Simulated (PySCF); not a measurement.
# CH6BO2P: the cost of one run

The runs use PySCF 2.14.0, with density-fitted response routines of our own; the level of theory stands in each step. All values are computed, except where a source is named. Atoms count from 0, in the outputs and in this text.

**1. Starting geometry**

11 atoms, charge 0, multiplicity 1; geometry from: GFN2-xTB. The atoms were then displaced at random by about 0.01 Å, so the start is not that level's minimum.

Bonds of the start (Å): C0–O1 1.44, O1–B2 1.36, B2–O3 1.31, B2–P4 1.94, C0–H5 1.07, C0–H6 1.09, C0–H7 1.10, O3–H8 0.95, P4–H9 1.37, P4–H10 1.38.

**2. Optimising the geometry at PBE0-D3(BJ)/def2-SVP**

Job settings and geometry (Å):

```
{"job": {"xc": "PBE0", "basis": "def2-SVP", "d3": "d3bj", "grid": 1, "shake": 0.01, "kind": "geom"}, "charge": 0, "multiplicity": 1}
C      1.700450     0.216080     0.321040
O      0.476760     0.923230     0.045930
B     -0.756240     0.354080    -0.027700
O     -1.774930     1.142400    -0.241280
P     -1.111490    -1.532160     0.244150
H      1.501710    -0.827550     0.440480
H      2.123980     0.642880     1.234320
H      2.386870     0.410430    -0.517870
H     -1.632030     2.084750    -0.299500
H     -0.508160    -1.960670    -0.903740
H     -2.368800    -1.479300    -0.311480
```

Command:

```
$ OMP_NUM_THREADS=1 python probes_run.py task.json out
```

One launch serves the whole session: the jobs run in the order shown.

**Question.** How long does this first job take on 1 thread of Arm Neoverse V1, shared host, and how much memory does it need?

About 55 s, with a peak of 0.43 GiB.
